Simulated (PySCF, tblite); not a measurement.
# C₄H₁₁B₂P: geometry, infrared bands and NMR shifts

Aim: predict the infrared bands and NMR shifts of C₄H₁₁B₂P (`CC1(C)BPBC1`).

The runs use tblite 0.8.0 and PySCF 2.14.0, with density-fitted response routines of our own; the level of theory stands in each step. All values are computed, except where a source is named. Atoms count from 0, in the outputs and in this text.

### 1 Starting geometry

18 atoms, charge 0, multiplicity 1; geometry from: force field or distance geometry start.

Bonds of the start (Å): C0–C1 1.52, C1–C2 1.52, C1–B3 1.56, B3–P4 1.94, P4–B5 1.94, B5–C6 1.54, C6–C1 1.45, C0–H7 1.09, C0–H8 1.12, C0–H9 1.11, C2–H10 1.12, C2–H11 1.11, C2–H12 1.09, B3–H13 1.16, P4–H14 1.47, B5–H15 1.18, C6–H16 1.12, C6–H17 1.11.

### 2 Relaxing the molecule with GFN2-xTB

Job settings and geometry (Å):

```
{"job": {"kind": "relax", "xc": "GFN2-xTB", "basis": "xTB"}, "charge": 0, "multiplicity": 1}
C     -0.634600     1.443200    -0.478700
C     -0.370600    -0.003400    -0.098600
C     -1.568000    -0.875200    -0.434900
B     -0.283200     0.004800     1.454900
P      1.549300    -0.443600     1.921100
B      1.964800    -0.974200     0.106400
C      0.843300    -0.404300    -0.775500
H     -0.787200     1.540400    -1.558300
H      0.304200     1.993400    -0.225200
H     -1.439600     1.897100     0.139200
H     -2.240800    -0.939400     0.462000
H     -2.171600    -0.453300    -1.261600
H     -1.225700    -1.900300    -0.603300
H     -1.061500     0.377700     2.230400
H      2.239400     0.793500     2.300500
H      3.031300    -1.318700    -0.262600
H      0.592600    -1.172500    -1.550700
H      1.249100     0.441300    -1.376900
```

The run is started by

```sh
$ OMP_NUM_THREADS=1 python probes_run.py task.json out
```

One launch serves the whole session: the jobs run in the order shown.

The program printed:

```text
step      E/eV     max force
  0    -519.33562    3.941
  1    -519.76719    1.822
  2    -519.95010    1.050
  3    -520.05737    0.645
  4    -520.10963    0.549
  5    -520.14540    0.350
  6    -520.15883    0.271
  7    -520.17283    0.270
  8    -520.18652    0.340
  9    -520.20741    0.389
 10    -520.23221    0.374
 11    -520.25483    0.403
 12    -520.27199    0.258
 13    -520.28952    0.364
 14    -520.31459    0.430
 15    -520.34975    0.608
 16    -520.38608    0.651
 17    -520.42035    0.398
 18    -520.44544    0.380
 19    -520.46548    0.360
 20    -520.48330    0.454
 21    -520.50005    0.365
 22    -520.51402    0.327
 23    -520.52915    0.263
 24    -520.53758    0.284
 25    -520.54951    0.204
 26    -520.55557    0.198
 27    -520.56263    0.218
 28    -520.57115    0.255
 29    -520.58077    0.229
 30    -520.58774    0.317
 31    -520.59505    0.234
 32    -520.60194    0.222
 33    -520.60845    0.240
 34    -520.61429    0.225
 35    -520.61886    0.142
 36    -520.62120    0.105
 37    -520.62266    0.088
 38    -520.62425    0.094
 39    -520.62588    0.108
 40    -520.62715    0.092
 41    -520.62807    0.067
 42    -520.62902    0.098
 43    -520.63036    0.129
 44    -520.63212    0.124
 45    -520.63373    0.099
 46    -520.63471    0.062
 47    -520.63533    0.054
 48    -520.63592    0.064
 49    -520.63653    0.065
 50    -520.63711    0.052
 51    -520.63757    0.045
 52    -520.63792    0.045
 53    -520.63822    0.039
 54    -520.63848    0.034
 55    -520.63868    0.042
 56    -520.63891    0.043
 57    -520.63916    0.038
 58    -520.63941    0.042
 59    -520.63964    0.037
 60    -520.63990    0.042
 61    -520.64023    0.047
 62    -520.64063    0.047
 63    -520.64099    0.042
 64    -520.64124    0.034
 65    -520.64143    0.030
 66    -520.64160    0.028
 67    -520.64173    0.020
 68    -520.64182    0.018
 69    -520.64190    0.023
 70    -520.64201    0.023
 71    -520.64213    0.025
 72    -520.64222    0.025
 73    -520.64228    0.022
 74    -520.64236    0.024
 75    -520.64248    0.028
 76    -520.64262    0.028
 77    -520.64273    0.020
 78    -520.64280    0.019
 79    -520.64286    0.018
 80    -520.64294    0.025
 81    -520.64307    0.030
 82    -520.64323    0.026
 83    -520.64341    0.033
 84    -520.64364    0.041
 85    -520.64394    0.047
 86    -520.64436    0.054
 87    -520.64482    0.044
 88    -520.64520    0.044
 89    -520.64552    0.041
 90    -520.64587    0.050
 91    -520.64635    0.054
 92    -520.64698    0.067
 93    -520.64772    0.064
 94    -520.64868    0.070
 95    -520.64936    0.075
 96    -520.65008    0.075
 97    -520.65162    0.064
 98    -520.65298    0.065
 99    -520.65408    0.073
100    -520.65459    0.054
101    -520.65485    0.038
102    -520.65514    0.042
103    -520.65554    0.029
104    -520.65588    0.031
105    -520.65606    0.036
106    -520.65632    0.044
107    -520.65659    0.045
108    -520.65692    0.036
109    -520.65713    0.029
110    -520.65724    0.022
111    -520.65733    0.026
112    -520.65743    0.024
113    -520.65756    0.024
114    -520.65769    0.026
115    -520.65781    0.023
116    -520.65794    0.029
117    -520.65813    0.032
118    -520.65837    0.041
119    -520.65860    0.035
120    -520.65877    0.026
121    -520.65890    0.025
122    -520.65901    0.024
123    -520.65909    0.019
124    -520.65913    0.012
125    -520.65915    0.009
```

Along the way: (not every step is listed)

```
step  energy from step 0 (eV)  largest force (eV/Å)
   0                   0.0000                3.9407
   1                  -0.4316                1.8215
   2                  -0.6145                1.0495
   3                  -0.7218                0.6446
   4                  -0.7740                0.5492
   5                  -0.8098                0.3499
   6                  -0.8232                0.2706
   7                  -0.8372                0.2705
   8                  -0.8509                0.3401
  19                  -1.1299                0.3596
  30                  -1.2521                0.3167
  41                  -1.2925                0.0674
  52                  -1.3023                0.0453
  63                  -1.3054                0.0423
  74                  -1.3067                0.0241
  85                  -1.3083                0.0470
  96                  -1.3145                0.0755
 107                  -1.3210                0.0454
 118                  -1.3228                0.0413
 120                  -1.3232                0.0259
 121                  -1.3233                0.0253
 122                  -1.3234                0.0236
 123                  -1.3235                0.0187
 124                  -1.3235                0.0119
 125                  -1.3235                0.0094
```

Close pairs (by a distance rule), those that changed most:

```
  bond  before (Å)  after (Å)  change (Å)
 B3–P4       1.943      1.804      -0.139
 P4–B5       1.936      1.812      -0.124
 C1–C6       1.447      1.556      +0.109
P4–H14       1.466      1.374      -0.092
 B5–C6       1.536      1.588      +0.052
 C1–B3       1.556      1.607      +0.051
C2–H10       1.123      1.088      -0.035
 C0–H8       1.117      1.089      -0.028
```

The final coordinates are the input of the step that follows.

### 3 Vibrational analysis with GFN2-xTB

Job settings and geometry (Å):

```
{"job": {"kind": "ir", "xc": "GFN2-xTB", "basis": "xTB"}, "charge": 0, "multiplicity": 1}
C     -0.610496     1.467620    -0.455142
C     -0.419140    -0.011262    -0.064426
C     -1.684151    -0.779039    -0.468269
B     -0.121500    -0.024330     1.514312
P      1.613914    -0.457035     1.750500
B      2.144104    -0.386194     0.019730
C      0.818975    -0.543893    -0.841021
H     -0.818078     1.555362    -1.521223
H      0.288745     2.040506    -0.231705
H     -1.441791     1.908411     0.091583
H     -2.558612    -0.361143     0.026479
H     -1.841994    -0.723759    -1.545148
H     -1.605147    -1.827595    -0.185565
H     -0.914921     0.224272     2.334045
H      2.366674    -0.033507     2.819564
H      3.234162    -0.338784    -0.397027
H      0.675493    -1.615556    -1.025466
H      0.865003    -0.087755    -1.832879
```

The program printed:

```text
mode    cm-1     km/mol
  1      72.1      1.32
  2     109.3      6.45
  3     220.8      3.78
  4     245.1      7.64
  5     253.9      2.55
  6     298.2      0.82
  7     327.7      3.69
  8     382.8      0.89
  9     404.5      1.61
 10     471.6     25.79
 11     511.4      2.12
 12     605.7     27.91
 13     641.6      4.23
 14     694.1     59.15
 15     747.8      2.68
 16     766.4     71.98
 17     809.2      1.26
 18     841.3      3.96
 19     874.2     20.54
 20     925.0      3.26
 21     963.0      1.15
 22     970.3      2.87
 23    1007.3     54.43
 24    1014.5     43.16
 25    1045.9     74.14
 26    1062.1     83.80
 27    1178.6      9.82
 28    1201.1      6.48
 29    1212.5      5.71
 30    1278.8      5.12
 31    1400.5      1.68
 32    1417.9      0.16
 33    1469.9      5.30
 34    1500.5      0.12
 35    1503.2      2.20
 36    1509.7      1.95
 37    1514.4      1.22
 38    2375.6     79.27
 39    2657.1    140.61
 40    2661.6    111.81
 41    2913.5     30.56
 42    2966.3     37.32
 43    2996.9     10.86
 44    3002.7     93.13
 45    3009.5     43.02
 46    3016.8     29.39
 47    3025.1     26.35
 48    3029.7     61.00
```

Which atoms move in the most intense modes:

```
cm⁻¹  km/mol                                 atoms
 766    72.0  B5 28 %, C6 20 %, H15 15 %, H17 12 %
1046    74.1  B5 36 %, C6 15 %, H15 14 %, H16 12 %
1062    83.8           H16 22 %, B5 16 %, H17 10 %
2376    79.3                              H14 97 %
2657   140.6                              H15 92 %
2662   111.8                              H13 92 %
3003    93.1                     H11 70 %, H7 18 %
3030    61.0                     H10 69 %, H9 15 %
```

### 4 Shielding tensors: PBE0/pcSseg-1

Settings changed since step 3:

```diff
@@ -1,2 +1,2 @@
-{"job": {"kind": "ir", "xc": "GFN2-xTB", "basis": "xTB"}, "charge": 0, "multiplicity": 1}
+{"job": {"kind": "nmr", "xc": "PBE0", "basis": "pcSseg-1"}, "charge": 0, "multiplicity": 1}
 C     -0.610496     1.467620    -0.455142
```

With the program's defaults for keys left out, this is: GIAO PBE0/pcSseg-1 NMR shielding, non-relativistic, gas phase.

The program printed:

```text
coarse grid: 14960 points
cycle   1  E = -549.5504198164  dE =  7.398e-01  |g| = 4.428e-01  |ddm| = 3.683e+00
cycle   2  E = -549.5161739102  dE =  3.425e-02  |g| = 5.664e-01  |ddm| = 1.199e+00
cycle   3  E = -549.6086517135  dE = -9.248e-02  |g| = 6.428e-02  |ddm| = 8.074e-01
cycle   4  E = -549.6095880848  dE = -9.364e-04  |g| = 2.676e-02  |ddm| = 9.285e-02
cycle   5  E = -549.6097566039  dE = -1.685e-04  |g| = 3.791e-03  |ddm| = 2.476e-02
cycle   6  E = -549.6097599801  dE = -3.376e-06  |g| = 1.747e-03  |ddm| = 7.076e-03
final grid: 138272 points
cycle   7  E = -549.6495517259  dE = -5.295e-05  |g| = 9.461e-03  |ddm| = 4.198e-02
cycle   8  E = -549.6495321414  dE =  1.958e-05  |g| = 1.255e-02  |ddm| = 2.367e-02
cycle   9  E = -549.6495763410  dE = -4.420e-05  |g| = 9.688e-04  |ddm| = 1.509e-02
cycle  10  E = -549.6495765742  dE = -2.332e-07  |g| = 2.753e-04  |ddm| = 1.498e-03
cycle  11  E = -549.6495765921  dE = -1.788e-08  |g| = 5.762e-05  |ddm| = 2.878e-04
cycle  12  E = -549.6495765930  dE = -8.968e-10  |g| = 2.189e-05  |ddm| = 1.106e-04
converged SCF energy = -549.6495765930

GIAO shielding tensors (ppm)
atom      isotropic    diamagn.    paramagn.     s11        s22        s33       span
  0 C      155.391     248.426     -93.034    135.101    147.056    184.018     48.917
  1 C      140.125     247.253    -107.128    127.208    137.141    156.026     28.818
  2 C      157.227     246.315     -89.088    138.205    149.866    183.610     45.405
  3 B       18.555     195.295    -176.741    -52.374    -10.054    118.092    170.466
  4 P      357.597     972.610    -615.013    219.132    415.182    438.477    219.345
  5 B       15.019     195.010    -179.991    -53.801    -19.130    117.989    171.790
  6 C      137.931     250.886    -112.956    118.743    132.322    162.727     43.985
  7 H       30.556      31.568      -1.011     27.305     28.442     35.923      8.618
  8 H       31.310      31.441      -0.131     26.929     29.789     37.212     10.283
  9 H       30.538      31.269      -0.730     26.206     28.130     37.280     11.074
 10 H       30.201      30.599      -0.397     26.101     27.786     36.717     10.617
 11 H       30.472      30.959      -0.487     26.766     28.726     35.925      9.159
 12 H       30.397      30.710      -0.313     26.496     28.097     36.599     10.103
 13 H       23.633      30.905      -7.271     17.836     26.408     26.656      8.820
 14 H       26.247      30.824      -4.577     22.853     23.070     32.817      9.965
 15 H       23.220      29.666      -6.446     18.176     25.216     26.270      8.094
 16 H       30.243      32.176      -1.934     26.735     28.396     35.597      8.862
 17 H       29.777      32.450      -2.673     25.716     29.362     34.252      8.535
```

It took 48 s on 1 thread of Arm Neoverse V1, shared host; peak memory 0.83 GiB.

Shifts follow as δ = σ(reference) − σ, with reference shieldings (ppm) from runs at the same level and on the same kind of geometry: ¹H TMS 31.72, ¹³C TMS 186.9, ³¹P H3PO4 318.4, ¹¹B BF3·OEt2 100.1. The references are single molecules in the gas phase, so shifts against H2O, NH3, PH3, H3PO4 or CFCl3 are not on the usual liquid scales and can be off by tens of ppm. Atoms listed in one row are averaged.

```
                    atoms                                                   environment  σ (ppm)  δ (ppm)  δ scaled to CDCl3
                       C6                                           sp3 CH2 bonded to B    137.9     49.0               45.9
                       C1                      fully substituted sp3 carbon bonded to B    140.1     46.8               43.8
                   C0, C2                                                 methyl carbon    156.3     30.6               28.0
                      H15      hydrogen on a boron bonded to C, P, in a 5-membered ring    23.22     8.50                  –
                      H13      hydrogen on a boron bonded to C, P, in a 5-membered ring    23.63     8.08                  –
                      H14  hydrogen on a phosphorus bonded to 2 B, in a 5-membered ring    26.25     5.47                  –
                 H16, H17                            hydrogen on an sp3 CH2 bonded to B    30.01     1.71               1.71
H7, H8, H9, H10, H11, H12                                   hydrogen on a methyl carbon    30.58     1.14               1.18
                       B5                 boron bonded to C, P, H, in a 5-membered ring     15.0     85.0                  –
                       B3                 boron bonded to C, P, H, in a 5-membered ring     18.6     81.5                  –
                       P4             phosphorus bonded to 2 B, H, in a 5-membered ring    357.6    -39.2                  –
```

The scaled column applies a straight-line fit of computed shieldings to shifts measured in CDCl3 (root-mean-square error 0.16 ppm for H, 1.9 ppm for C).

Charges from the same density, by scheme (e):

```
 atoms  Mulliken    IAO  Hirshfeld  ESP fit
C0, C2     -0.16  -0.40      -0.12    -0.55
    C1     -0.71  -0.06      -0.04     0.51
    B3      0.27  -0.12       0.07     0.05
    P4     -0.23   0.29       0.04    -0.29
    B5      0.19  -0.10       0.08     0.19
    C6     -0.31  -0.39      -0.14    -0.46
```

Mayer bond orders: C0–C1 0.99, C1–C2 1.02, C1–B3 0.92, B3–P4 1.21, P4–B5 1.20, B5–C6 0.99, C6–C1 1.00.

Ring of atoms C1, B3, P4, B5, C6: NICS(0) -0.3, NICS(1) -3.2, NICS(1)zz -1.6 ppm (means of both faces).

The fields below are evaluated on a grid from the run's orbitals.

Frontier orbitals at PBE0/pcSseg-1, with the share of their density that lies nearest to each atom:

```
orbital  energy (eV)                                          lies on
   HOMO        -7.31         P4 56 %; B3, B5 about 12 % each; H14 8 %
   LUMO        -1.53  B3, B5 about 30 % each; H13, H15 about 9 % each
```

ELF in a plane through or near 7 of the atoms.

Ten even steps from '0' (0.00) to '9' (1.00):
```
0000000000000000000000000000
0000000000000000000000000000
0000000000000000000000000000
0000000000000000000000000000
0000014410000221000000000000
0000079961003552000000000000
0000499994445763004861000000
0000279971882152039997000000
0000025613692373159997000000
0000003787534855867751000000
0000013633413723866752000000
0000378287483796349998100000
0002899811877363028998100000
0004999965763796002661000000
0001799721159999500000000000
0000144100049999700000000000
0000000000028998200000000000
0000000000000110000000000000
0000000000000000000000000000
0000000000000000000000000000
```
The map spans 11.8 Å across and 10.2 Å up, centred on the molecule. Atoms in the plane (x, y in Å): C1 (0.4, -0.1), B3 (-0.5, -1.4), P4 (-2.2, -0.9), B5 (-2.0, 0.9), C6 (-0.5, 1.2), H13 (-0.1, -2.5), H14 (-3.3, -1.7).

log10 of the density (e/Å³) in the same plane.

Values, 10 rows by 14 columns:
```
-4.0 -4.0 -4.0 -4.0 -4.0 -4.0 -4.0 -4.0 -4.0 -4.0 -4.0 -4.0 -4.0 -4.0
-4.0 -4.0 -4.0 -3.9 -3.8 -3.9 -3.6 -3.6 -4.0 -4.0 -4.0 -4.0 -4.0 -4.0
-4.0 -4.0 -2.9 -2.2 -2.0 -2.1 -1.7 -1.6 -2.4 -3.2 -3.6 -4.0 -4.0 -4.0
-4.0 -3.4 -2.1 -0.9 -0.5 -0.7 -0.2 -0.4 -1.6 -1.6 -1.8 -3.0 -4.0 -4.0
-4.0 -3.4 -2.1 -0.9 -0.1  0.0  0.4  0.0 -0.7 -0.2 -0.8 -2.3 -3.8 -4.0
-4.0 -3.2 -2.0 -0.8  0.0 -0.3 -0.4  0.4  0.1 -0.1 -0.9 -2.2 -3.7 -4.0
-4.0 -2.8 -1.2  0.0  0.3  0.0  1.1 -0.2 -1.1 -0.7 -1.1 -2.4 -3.9 -4.0
-4.0 -3.1 -1.8 -1.0 -1.2 -1.2 -0.3  0.0 -1.5 -2.5 -2.9 -3.7 -4.0 -4.0
-4.0 -4.0 -3.3 -2.8 -2.8 -2.4 -1.6 -1.5 -2.3 -3.4 -4.0 -4.0 -4.0 -4.0
-4.0 -4.0 -4.0 -4.0 -4.0 -3.7 -3.2 -3.2 -3.6 -4.0 -4.0 -4.0 -4.0 -4.0
```
The map spans 11.8 Å across and 10.2 Å up, centred on the molecule. Atoms in the plane (x, y in Å): C1 (0.4, -0.1), B3 (-0.5, -1.4), P4 (-2.2, -0.9), B5 (-2.0, 0.9), C6 (-0.5, 1.2), H13 (-0.1, -2.5), H14 (-3.3, -1.7).

On the surface of density 0.002 e/bohr³ the electrostatic potential runs from -0.39 V near P4 to 0.91 V near H14.

### 5 Outcome

```
                                                               quantity                             value
                              strongest single infrared mode (GFN2-xTB)             2657 cm⁻¹, 141 km/mol
                                           zero-point energy (GFN2-xTB)                     90.2 kcal/mol
¹³C shifts against TMS (PBE0/pcSseg-1, means over atoms taken as alike)              49.0, 46.8, 30.6 ppm
 ¹H shifts against TMS (PBE0/pcSseg-1, means over atoms taken as alike)  8.50, 8.08, 5.47, 1.71, 1.14 ppm
                            ¹¹B shifts against BF3·OEt2 (PBE0/pcSseg-1)                    85.0, 81.5 ppm
                               ³¹P shifts against H3PO4 (PBE0/pcSseg-1)                         -39.2 ppm
                                  surface potential, least and greatest                -0.39 V and 0.91 V
```

**Reading.** The optimisation took 125 steps and gained 1.324 eV; among the close pairs (by a distance rule), B3–P4 changed most, from 1.943 to 1.804 Å. All 48 modes are real, so the xTB geometry is a minimum. The strongest single mode, at 2657 cm⁻¹, moves mainly H15. Unscaled tight-binding wavenumbers are off by several per cent, some by more. Its intensities can rank the bands wrongly. At PBE0/pcSseg-1: The widest tensor belongs to P4: span 219 ppm, with a paramagnetic part of -615 ppm. At PBE0/pcSseg-1, counted by nearest atom on the grid, the HOMO lies on P4 56 %; B3, B5 about 12 % each, the LUMO on B3, B5 about 30 % each; H13, H15 about 9 % each.
